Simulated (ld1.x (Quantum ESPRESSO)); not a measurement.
**V: generating and testing an ultrasoft potential**

Task: generate the file, and judge it by its errors in other configurations, its logarithmic derivatives, its ghosts and its cutoff.

Program: ld1.x (Quantum ESPRESSO) 7.5. Reference atom: LDA (PW92), scalar-relativistic, spherical and spin-unpolarised. All values are calculated.

### 1 Starting point

Typed settings, in words:

| Item | Value |
| --- | --- |
| element | vanadium (V, Z = 23) |
| type | ultrasoft |
| frozen core | [Ne] |
| valence charge | 13 |
| reference configuration | 3s2 3p6 3d3 4s2 4p0 |
| partial waves | 3s (bound): rcut 1.40, rcutus 1.85 bohr; 4s (bound): rcut 1.40, rcutus 1.85 bohr; 3p (bound): rcut 1.45, rcutus 1.65 bohr; 4p (bound, empty): rcut 1.45, rcutus 1.65 bohr; 3d (bound): rcut 1.15, rcutus 1.30 bohr; 3d channel at 1.15 Ry: rcut 1.15, rcutus 1.30 bohr; 4f channel at -0.05 Ry: rcut 1.40, rcutus 1.85 bohr; 4f channel at 1.75 Ry: rcut 1.40, rcutus 1.85 bohr |
| local potential | all-electron potential smoothed inside 1.05 bohr (lloc = -2) |
| core correction | not asked for |
| augmentation charge | PSQ, inside the norm-conserving radii |

An earlier all-electron run gives the scale for the radii.

All-electron outer shells of the reference configuration (LDA (PW92), scalar-relativistic, ld1.x):

```
shell  level (eV)  outermost node (bohr)  outermost maximum (bohr)
   2s     -601.07                   0.09                      0.26
   2p     -502.82                      –                      0.21
   3s      -69.83                   0.38                      0.82
   3p      -43.96                   0.35                      0.84
   3d       -5.38                      –                      0.88
   4s       -4.85                   1.17                      2.72
   4p       -1.53                   1.30                      3.63
```

### 2 Generating the potential

Input file V.in:

```
 &input
   title='V', zed=23., rel=1, dft='PW', iswitch=3,
   config='[Ar] 3d3 4s2 4p0 4f-2',
   nld=4, rlderiv=2.00, eminld=-7.0, emaxld=5.0, deld=0.02
 /
 &inputp
   pseudotype=3, tm=.true., lloc=-2, rcloc=1.05,
   nlcc=.false.,
   which_augfun='PSQ', rmatch_augfun_nc=.true.,
   file_pseudopw='V.UPF', file_wfcaegen='ae.wfc', file_wfcncgen='nc.wfc', file_beta='beta', file_chi='chi', file_wfcusgen='us.wfc'
 /
8
3S  1  0   2.00   0.00  1.40  1.85  0.0
4S  2  0   2.00   0.00  1.40  1.85  0.0
3P  2  1   6.00   0.00  1.45  1.65  0.0
4P  3  1   0.00   0.00  1.45  1.65  0.0
3D  3  2   3.00   0.00  1.15  1.30  0.0
3D  3  2   0.00   1.15  1.15  1.30  0.0
4F  4  3  -2.00  -0.05  1.40  1.85  0.0
4F  4  3  -2.00   1.75  1.40  1.85  0.0
 &test
   configts(1)='3s2 3p6 3d3 4s2 4p0'
 /
```

Command:

```bash
ld1.x < V.in > V.out
```

What the program wrote to V.out (without the banner and most projector matrices):

```text
     Program LD1 v.7.5
     --------------------------- All-electron run ----------------------------

     V
     scalar relativistic calculation

     atomic number is 23.00
     dft =PW   lsd =0 sic =0 latt =0  beta=0.20 tr2=1.0E-14
     Exchange-correlation= PW
                           (   1   4   0   0   0   0   0)
     mesh =1181 r(mesh) = 100.93793 a.u. xmin = -7.00 dx = 0.01250
     1 Ry =  13.60569312 eV, c = 137.03599908

     n l     nl                  e(Ry)          e(Ha)          e(eV)
     1 0     1S 1( 2.00)      -393.3018      -196.6509     -5351.1432
     2 0     2S 1( 2.00)       -44.1781       -22.0891      -601.0737
     2 1     2P 1( 6.00)       -36.9566       -18.4783      -502.8208
     3 0     3S 1( 2.00)        -5.1326        -2.5663       -69.8320
     3 1     3P 1( 6.00)        -3.2309        -1.6155       -43.9590
     3 2     3D 1( 3.00)        -0.3955        -0.1978        -5.3816
     4 0     4S 1( 2.00)        -0.3562        -0.1781        -4.8463
     4 1     4P 1( 0.00)        -0.1122        -0.0561        -1.5260

     final scf error:  4.4E-16 reached in  27 iterations

     Etot =   -1894.122584 Ry,    -947.061292 Ha,  -25770.850618 eV

     Ekin =    1910.642818 Ry,     955.321409 Ha,   25995.619856 eV
     Encl =   -4512.273724 Ry,   -2256.136862 Ha,  -61392.611574 eV
     Eh   =     793.757732 Ry,     396.878866 Ha,   10799.624112 eV
     Exc  =     -86.249411 Ry,     -43.124705 Ha,   -1173.483012 eV

     normalization and overlap integrals

     s(1S/1S) =  1.000000  <r> =   0.0666  <r2> =    0.0060  r(max) =   0.0435
     s(2S/2S) =  1.000000  <r> =   0.3091  <r2> =    0.1129  r(max) =   0.2565
     s(2P/2P) =  1.000000  <r> =   0.2745  <r2> =    0.0929  r(max) =   0.2074
     s(3S/3S) =  1.000000  <r> =   0.9504  <r2> =    1.0435  r(max) =   0.8204
     s(3P/3P) =  1.000000  <r> =   1.0180  <r2> =    1.2240  r(max) =   0.8411
     s(3D/3D) =  1.000000  <r> =   1.4459  <r2> =    2.8358  r(max) =   0.8843
     s(4S/4S) =  1.000000  <r> =   3.3230  <r2> =   12.7755  r(max) =   2.7237
     s(4P/4P) =  1.000000  <r> =   4.6229  <r2> =   25.2671  r(max) =   3.6310

     ------------------------ End of All-electron run ------------------------

     --------------------- Generating US pseudopotential ---------------------

      Generating local potential from pseudized AE potential:
      Matching radius rcloc =   1.0500
      Enforcing V''(0)=0 (lloc=-2)

      Local pseudo, rcloc= 1.040 Estimated cut-off energy=    28.68 Ry
      Wfc-us  3S rcutus= 1.849  Estimated cut-off energy=    16.43 Ry
      Wfc-us  4S rcutus= 1.849  Estimated cut-off energy=    34.01 Ry
      Wfc-us  3P rcutus= 1.632  Estimated cut-off energy=    31.50 Ry
      Wfc-us  4P rcutus= 1.632  Estimated cut-off energy=    58.55 Ry
      Wfc-us  3D rcutus= 1.303  Estimated cut-off energy=    66.78 Ry
      Wfc-us  3D rcutus= 1.303  Estimated cut-off energy=    75.15 Ry
      Wfc-us  4F rcutus= 1.849  Estimated cut-off energy=    40.63 Ry
      Wfc-us  4F rcutus= 1.849  Estimated cut-off energy=    42.07 Ry

     Q pseudized with Bessel functions
     Expected ecutrho=     430.8548 due to l1=  2   l2=  3

     ------------------- End of pseudopotential generation -------------------

     [... the all-electron block is printed once more ...]


     Computing logarithmic derivative in   2.00526
     Computing logarithmic derivative in   2.00526
     Computing the partial wave expansion
     R is outside the sphere for l=    0 j= 0.00
     R is outside the sphere for l=    0 j= 0.00
     R is outside the sphere for l=    1 j= 0.00
     R is outside the sphere for l=    1 j= 0.00
     R is outside the sphere for l=    2 j= 0.00
     R is outside the sphere for l=    2 j= 0.00
     R is outside the sphere for l=    3 j= 0.00
     R is outside the sphere for l=    3 j= 0.00

     ---------------------- Testing the pseudopotential ----------------------

     V
     scalar relativistic calculation

     atomic number is 23.00   valence charge is 13.00
     dft =PW   lsd =0 sic =0 latt =0  beta=0.20 tr2=1.0E-14
     mesh =1181 r(mesh) = 100.93793 xmin = -7.00 dx = 0.01250

     n l     nl             e AE (Ry)        e PS (Ry)    De AE-PS (Ry)
     1 0     3S   1( 2.00)       -5.13256       -5.13253       -0.00003
     2 1     3P   1( 6.00)       -3.23093       -3.23090       -0.00003
     3 2     3D   1( 3.00)       -0.39554       -0.39552       -0.00002
     2 0     4S   1( 2.00)       -0.35620       -0.35619       -0.00000
     3 1     4P   1( 0.00)       -0.11216       -0.11216       -0.00000

     eps = 8.0E-17  iter =  6

     Etot =   -1894.122584 Ry,    -947.061292 Ha,  -25770.850618 eV
     Etotps =  -146.392904 Ry,     -73.196452 Ha,   -1991.776932 eV

     Ekin =      46.203573 Ry,      23.101787 Ha,     628.631638 eV
     Encl =    -316.016193 Ry,    -158.008096 Ha,   -4299.619341 eV
     Ehrt =     120.046587 Ry,      60.023294 Ha,    1633.317026 eV
     Ecxc =     -16.612457 Ry,      -8.306228 Ha,    -226.023990 eV
     Epseu=      19.985585 Ry,       9.992792 Ha,     271.917735 eV

     ---------------------- End of pseudopotential test ----------------------
```

Run time: 2.1 s. Hardware: 1 thread of Neoverse-V1, shared host. (Generation and the later configuration tests together.)

Partial waves on a coarse radial grid (AE all-electron, PS pseudo):

```tsv
r (bohr)	4p AE	4p PS
0.093	0.0824	-0.0148
0.185	0.1068	-0.0560
0.278	0.0532	-0.1166
0.370	-0.0263	-0.1845
0.463	-0.1001	-0.2487
0.555	-0.1524	-0.2971
0.648	-0.1814	-0.3229
0.740	-0.1885	-0.3223
0.833	-0.1783	-0.2967
0.925	-0.1554	-0.2515
1.018	-0.1233	-0.1932
1.110	-0.0858	-0.1306
1.203	-0.0447	-0.0687
1.295	-0.0025	-0.0128
1.388	0.0402	0.0372
1.480	0.0815	0.0811
1.573	0.1219	0.1219
1.665	0.1599	0.1599
1.758	0.1961	0.1961
1.850	0.2296	0.2296
1.943	0.2611	0.2611
2.035	0.2899	0.2899
2.128	0.3166	0.3166
2.220	0.3407	0.3407
2.313	0.3629	0.3629
2.405	0.3827	0.3827
```

### 3 Configuration tests

Input file V.test.in:

```
 &input
   title='V', zed=23., rel=1, dft='PW', iswitch=2,
   config='[Ar] 3d3 4s2 4p0 4f-2'
 /
 &test
   file_pseudo='V.UPF', nconf=10,
   configts(1)='3s2 3p6 3d3 4s2 4p0',
   configts(2)='3s2 3p6 3d3 4s1 4p0',
   configts(3)='3s2 3p6 3d3 4s0 4p0',
   configts(4)='3s2 3p6 3d2 4s0 4p0',
   configts(5)='3s2 3p6 3d3 4s1.5 4p0',
   configts(6)='3s2 3p6 3d3 4s1 4p1',
   configts(7)='3s1 3p6 3d3 4s2 4p0',
   configts(8)='3s2 3p6 3d1 4s0 4p0',
   configts(9)='3s2 3p6 3d3 4s2 4p0', lsdts(9)=1,
   configts(10)='3s2 3p6 3d3 4s1 4p0', lsdts(10)=1
 /
```

Command:

```bash
ld1.x < V.test.in > V.test.out
```

V.test.out, the pseudopotential blocks:

```text
     ---------------------- Testing the pseudopotential ----------------------

     V
     scalar relativistic calculation

     atomic number is 23.00   valence charge is 13.00
     dft =PW   lsd =0 sic =0 latt =0  beta=0.20 tr2=1.0E-14
     mesh =1181 r(mesh) = 100.93793 xmin = -7.00 dx = 0.01250

     n l     nl             e AE (Ry)        e PS (Ry)    De AE-PS (Ry)
     1 0     3S   1( 2.00)       -5.13256       -5.13253       -0.00003
     2 1     3P   1( 6.00)       -3.23093       -3.23090       -0.00003
     3 2     3D   1( 3.00)       -0.39554       -0.39552       -0.00002
     2 0     4S   1( 2.00)       -0.35620       -0.35619       -0.00000
     3 1     4P   1( 0.00)       -0.11216       -0.11216       -0.00000

     eps = 7.9E-17  iter =  6

     Etot =   -1894.122584 Ry,    -947.061292 Ha,  -25770.850618 eV
     Etotps =  -146.392904 Ry,     -73.196452 Ha,   -1991.776932 eV

     Ekin =      46.203573 Ry,      23.101787 Ha,     628.631638 eV
     Encl =    -316.016193 Ry,    -158.008096 Ha,   -4299.619341 eV
     Ehrt =     120.046587 Ry,      60.023294 Ha,    1633.317026 eV
     Ecxc =     -16.612457 Ry,      -8.306228 Ha,    -226.023990 eV
     Epseu=      19.985585 Ry,       9.992792 Ha,     271.917735 eV

     ---------------------- End of pseudopotential test ----------------------

     ---------------------- Testing the pseudopotential ----------------------

     V
     scalar relativistic calculation

     atomic number is 23.00   valence charge is 13.00
     dft =PW   lsd =0 sic =0 latt =0  beta=0.20 tr2=1.0E-14
     mesh =1181 r(mesh) = 100.93793 xmin = -7.00 dx = 0.01250

     n l     nl             e AE (Ry)        e PS (Ry)    De AE-PS (Ry)
     1 0     3S   1( 2.00)       -5.69700       -5.69799        0.00099
     2 1     3P   1( 6.00)       -3.79568       -3.79610        0.00042
     3 2     3D   1( 3.00)       -0.94944       -0.95023        0.00078
     2 0     4S   1( 1.00)       -0.82016       -0.82009       -0.00007
     3 1     4P   1( 0.00)       -0.51546       -0.51553        0.00007

     eps = 2.2E-15  iter = 12

     Etot =   -1893.539440 Ry,    -946.769720 Ha,  -25762.916537 eV
     Etotps =  -145.809750 Ry,     -72.904875 Ha,   -1983.842711 eV
     dEtot_ae =       0.583144 Ry
     dEtot_ps =       0.583154 Ry,   Delta E=      -0.000010 Ry

     Ekin =      44.690858 Ry,      22.345429 Ha,     608.050094 eV
     Encl =    -308.728528 Ry,    -154.364264 Ha,   -4200.465615 eV
     Ehrt =     113.065757 Ry,      56.532878 Ha,    1538.337987 eV
     Ecxc =     -16.266542 Ry,      -8.133271 Ha,    -221.317578 eV
     Epseu=      21.428706 Ry,      10.714353 Ha,     291.552400 eV

     ---------------------- End of pseudopotential test ----------------------

     ---------------------- Testing the pseudopotential ----------------------

     V
     scalar relativistic calculation

     atomic number is 23.00   valence charge is 13.00
     dft =PW   lsd =0 sic =0 latt =0  beta=0.20 tr2=1.0E-14
     mesh =1181 r(mesh) = 100.93793 xmin = -7.00 dx = 0.01250

     n l     nl             e AE (Ry)        e PS (Ry)    De AE-PS (Ry)
     1 0     3S   1( 2.00)       -6.35423       -6.35612        0.00189
     2 1     3P   1( 6.00)       -4.45221       -4.45288        0.00067
     3 2     3D   1( 3.00)       -1.58660       -1.58831        0.00172
     2 0     4S   1( 0.00)       -1.31446       -1.31424       -0.00022
     3 1     4P   1( 0.00)       -0.95064       -0.95100        0.00036

     eps = 2.5E-16  iter =  9

     Etot =   -1892.470887 Ry,    -946.235444 Ha,  -25748.378139 eV
     Etotps =  -144.741234 Ry,     -72.370617 Ha,   -1969.304806 eV
     dEtot_ae =       1.651697 Ry
     dEtot_ps =       1.651671 Ry,   Delta E=       0.000026 Ry

     Ekin =      41.944179 Ry,      20.972090 Ha,     570.679632 eV
     Encl =    -300.241184 Ry,    -150.120592 Ha,   -4084.989411 eV
     Ehrt =     105.539957 Ry,      52.769978 Ha,    1435.944261 eV
     Ecxc =     -15.912640 Ry,      -7.956320 Ha,    -216.502501 eV
     Epseu=      23.928455 Ry,      11.964227 Ha,     325.563213 eV

     ---------------------- End of pseudopotential test ----------------------

     ---------------------- Testing the pseudopotential ----------------------

     V
     scalar relativistic calculation

     atomic number is 23.00   valence charge is 13.00
     dft =PW   lsd =0 sic =0 latt =0  beta=0.20 tr2=1.0E-14
     mesh =1181 r(mesh) = 100.93793 xmin = -7.00 dx = 0.01250

     n l     nl             e AE (Ry)        e PS (Ry)    De AE-PS (Ry)
     1 0     3S   1( 2.00)       -7.60338       -7.58616       -0.01722  !
     2 1     3P   1( 6.00)       -5.67949       -5.66965       -0.00984  !
     3 2     3D   1( 2.00)       -2.73547       -2.72195       -0.01352  !
     2 0     4S   1( 0.00)       -2.03416       -2.03298       -0.00118
     3 1     4P   1( 0.00)       -1.59176       -1.59052       -0.00124

     eps = 8.6E-15  iter = 13

     Etot =   -1890.327493 Ry,    -945.163747 Ha,  -25719.215772 eV
     Etotps =  -142.603357 Ry,     -71.301678 Ha,   -1940.217511 eV
     dEtot_ae =       3.795091 Ry
     dEtot_ps =       3.789548 Ry,   Delta E=       0.005544 Ry

     Ekin =      42.291306 Ry,      21.145653 Ha,     575.402537 eV
     Encl =    -283.271853 Ry,    -141.635927 Ha,   -3854.109905 eV
     Ehrt =      92.633373 Ry,      46.316686 Ha,    1260.341243 eV
     Ecxc =     -14.855850 Ry,      -7.427925 Ha,    -202.124136 eV
     Epseu=      20.599667 Ry,      10.299834 Ha,     280.272750 eV

     ---------------------- End of pseudopotential test ----------------------

     ---------------------- Testing the pseudopotential ----------------------

     V
     scalar relativistic calculation

     atomic number is 23.00   valence charge is 13.00
     dft =PW   lsd =0 sic =0 latt =0  beta=0.20 tr2=1.0E-14
     mesh =1181 r(mesh) = 100.93793 xmin = -7.00 dx = 0.01250

     n l     nl             e AE (Ry)        e PS (Ry)    De AE-PS (Ry)
     1 0     3S   1( 2.00)       -5.40138       -5.40185        0.00048
     2 1     3P   1( 6.00)       -3.50001       -3.50021        0.00020
     3 2     3D   1( 3.00)       -0.66015       -0.66051        0.00036
     2 0     4S   1( 1.50)       -0.58070       -0.58066       -0.00004
     3 1     4P   1( 0.00)       -0.30488       -0.30489        0.00001

     eps = 4.9E-16  iter = 11

     Etot =   -1893.889109 Ry,    -946.944555 Ha,  -25767.674027 eV
     Etotps =  -146.159418 Ry,     -73.079709 Ha,   -1988.600192 eV
     dEtot_ae =       0.233475 Ry
     dEtot_ps =       0.233486 Ry,   Delta E=      -0.000011 Ry

     Ekin =      45.580974 Ry,      22.790487 Ha,     620.160739 eV
     Encl =    -312.546481 Ry,    -156.273240 Ha,   -4252.411501 eV
     Ehrt =     116.654727 Ry,      58.327363 Ha,    1587.168413 eV
     Ecxc =     -16.444584 Ry,      -8.222292 Ha,    -223.739966 eV
     Epseu=      20.595946 Ry,      10.297973 Ha,     280.222124 eV

     ---------------------- End of pseudopotential test ----------------------

     ---------------------- Testing the pseudopotential ----------------------

     V
     scalar relativistic calculation

     atomic number is 23.00   valence charge is 13.00
     dft =PW   lsd =0 sic =0 latt =0  beta=0.20 tr2=1.0E-14
     mesh =1181 r(mesh) = 100.93793 xmin = -7.00 dx = 0.01250

     n l     nl             e AE (Ry)        e PS (Ry)    De AE-PS (Ry)
     1 0     3S   1( 2.00)       -5.23701       -5.23803        0.00101
     2 1     3P   1( 6.00)       -3.33531       -3.33670        0.00139
     3 2     3D   1( 3.00)       -0.49376       -0.49444        0.00069
     2 0     4S   1( 1.00)       -0.41863       -0.41864        0.00001
     3 1     4P   1( 1.00)       -0.16141       -0.16129       -0.00012

     eps = 1.3E-15  iter = 10

     Etot =   -1893.872225 Ry,    -946.936113 Ha,  -25767.444308 eV
     Etotps =  -146.142488 Ry,     -73.071244 Ha,   -1988.369851 eV
     dEtot_ae =       0.250359 Ry
     dEtot_ps =       0.250416 Ry,   Delta E=      -0.000057 Ry

     Ekin =      45.245148 Ry,      22.622574 Ha,     615.591599 eV
     Encl =    -314.668722 Ry,    -157.334361 Ha,   -4281.286063 eV
     Ehrt =     118.759466 Ry,      59.379733 Ha,    1615.804847 eV
     Ecxc =     -16.524754 Ry,      -8.262377 Ha,    -224.830733 eV
     Epseu=      21.046374 Ry,      10.523187 Ha,     286.350499 eV

     ---------------------- End of pseudopotential test ----------------------

     ---------------------- Testing the pseudopotential ----------------------

     V
     scalar relativistic calculation

     atomic number is 23.00   valence charge is 13.00
     dft =PW   lsd =0 sic =0 latt =0  beta=0.20 tr2=1.0E-14
     mesh =1181 r(mesh) = 100.93793 xmin = -7.00 dx = 0.01250

     n l     nl             e AE (Ry)        e PS (Ry)    De AE-PS (Ry)
     1 0     3S   1( 1.00)       -6.23733       -6.22058       -0.01675  !
     2 1     3P   1( 6.00)       -4.31374       -4.30563       -0.00810  !
     3 2     3D   1( 3.00)       -1.38507       -1.37392       -0.01115  !
     2 0     4S   1( 2.00)       -0.94640       -0.94625       -0.00015
     3 1     4P   1( 0.00)       -0.60227       -0.60070       -0.00157

     eps = 1.0E-15  iter = 16

     Etot =   -1888.459570 Ry,    -944.229785 Ha,  -25693.801388 eV
     Etotps =  -140.738091 Ry,     -70.369046 Ha,   -1914.839279 eV
     dEtot_ae =       5.663014 Ry
     dEtot_ps =       5.654813 Ry,   Delta E=       0.008201 Ry

     Ekin =      55.166982 Ry,      27.583491 Ha,     750.585029 eV
     Encl =    -300.535593 Ry,    -150.267796 Ha,   -4088.995047 eV
     Ehrt =     107.553319 Ry,      53.776660 Ha,    1463.337455 eV
     Ecxc =     -15.591578 Ry,      -7.795789 Ha,    -212.134232 eV
     Epseu=      12.668779 Ry,       6.334389 Ha,     172.367516 eV

     ---------------------- End of pseudopotential test ----------------------
```

3 tests gave no usable energy difference (3s2 3p6 3d1 4s0 4p0); the test run stopped with "negative norm?".

The tests as a table, with energies relative to 3s2 3p6 3d3 4s2 4p0.

| valence configuration | charge | ΔE all-electron (eV) | error AE − PS (meV) |
| --- | --- | --- | --- |
| 3s2 3p6 3d3 4s1 4p0 | +1 | 7.934 | -0.1 |
| 3s2 3p6 3d3 4s0 4p0 | +2 | 22.472 | +0.4 |
| 3s2 3p6 3d2 4s0 4p0 | +3 | 51.635 | +75 |
| 3s2 3p6 3d3 4s1.5 4p0 | +0.5 | 3.177 | -0.1 |
| 3s2 3p6 3d3 4s1 4p1 | 0 | 3.406 | -0.8 |
| 3s1 3p6 3d3 4s2 4p0 | +1 | 77.049 | +112 |

### 4 Logarithmic derivatives

Taken from the files of the generation run. The phase is arctan(r·u′/u) with u = r·R, unwrapped, with energies in Ry. A pole is an energy at which the radial function vanishes at the test radius. The pseudo phase is shifted by a multiple of π to meet the all-electron one at the reference energy. Levels narrower than the energy grid can be missing from the poles. Left out: p, f, where the overlap operator is not positive , so their phases aren't trusted. The last column is the largest difference on the grid between −1 and +1 Ry.

```tsv
channel	radius (bohr)	reference (Ry)	poles AE	poles PS	window around the reference with phases within 0.05 rad (Ry)	largest difference near zero (rad)
s	2.00	-0.36	-4.95	-4.95	the whole range	0.007
d	2.00	-0.40	0.27	0.27	the whole range	0.000
```

Phases (rad) along the scan:

```tsv
E (Ry)	s AE	s PS	d AE	d PS
-7.00	1.331	1.332	1.381	1.381
-6.48	1.302	1.303	1.374	1.374
-5.96	1.242	1.243	1.365	1.365
-5.44	0.866	0.868	1.355	1.355
-4.92	-1.589	-1.589	1.343	1.343
-4.40	-1.728	-1.728	1.329	1.329
-3.88	-1.779	-1.778	1.312	1.312
-3.36	-1.815	-1.814	1.289	1.290
-2.84	-1.850	-1.849	1.260	1.260
-2.32	-1.889	-1.889	1.216	1.216
-1.80	-1.938	-1.937	1.143	1.143
-1.28	-2.003	-2.003	0.986	0.986
-0.76	-2.099	-2.099	0.368	0.368
-0.24	-2.255	-2.255	-1.185	-1.185
0.28	-2.533	-2.531	-1.573	-1.573
0.80	-3.035	-3.028	-1.715	-1.715
1.32	-3.658	-3.643	-1.813	-1.813
1.84	-4.077	-4.061	-1.912	-1.912
2.36	-4.303	-4.289	-2.044	-2.044
2.88	-4.434	-4.420	-2.265	-2.263
3.40	-4.517	-4.503	-2.708	-2.700
3.92	-4.576	-4.561	-3.450	-3.431
4.44	-4.619	-4.604	-4.015	-3.998
4.96	-4.654	-4.637	-4.290	-4.277
```

### 5 Cutoff and ghost test in a Bessel basis

This step uses the generator's waves and projectors in a separate script. Basis: spherical Bessel functions vanishing at 20 bohr, q² up to the cutoff; potential fixed at the reference.

No cutoffs are read. The overlap operator is not positive in p, f (lowest eigenvalue -2.956), so the test is not defined there. The ghost test is not conclusive.

### 6 Summary of results

| quantity | value |
| --- | --- |
| cutoffs | not determined |
| bound ghosts | not determined |
| largest test error (AE − PS) | +112 meV, for 3s1 3p6 3d3 4s2 4p0 (3 tests unsolved) |
| largest phase difference near zero energy, channels read | 0.007 rad |
| lowest eigenvalue of the overlap (Bessel basis) | -2.956 (f) |
| density cutoff estimated by the generator | 431 Ry |

**Reading.** The overlap operator is not positive definite in p, f, so a plane-wave run would break down once the basis is large enough. By total energies transferability is fair for so large an energy: the largest error is 112 meV on 77.0 eV, for 3s1 3p6 3d3 4s2 4p0. That test lies far up in energy; among those under 40 eV, nearer to bonding, the largest error is 0.8 meV. The test run broke off, so later configurations gave nothing; the verdict rests on few tests. No cutoffs are read. Ghosts could not be judged. Near zero energy the phases of the channels with partial waves that could be evaluated agree within 0.007 rad. All of this concerns the isolated atom, not yet a solid.
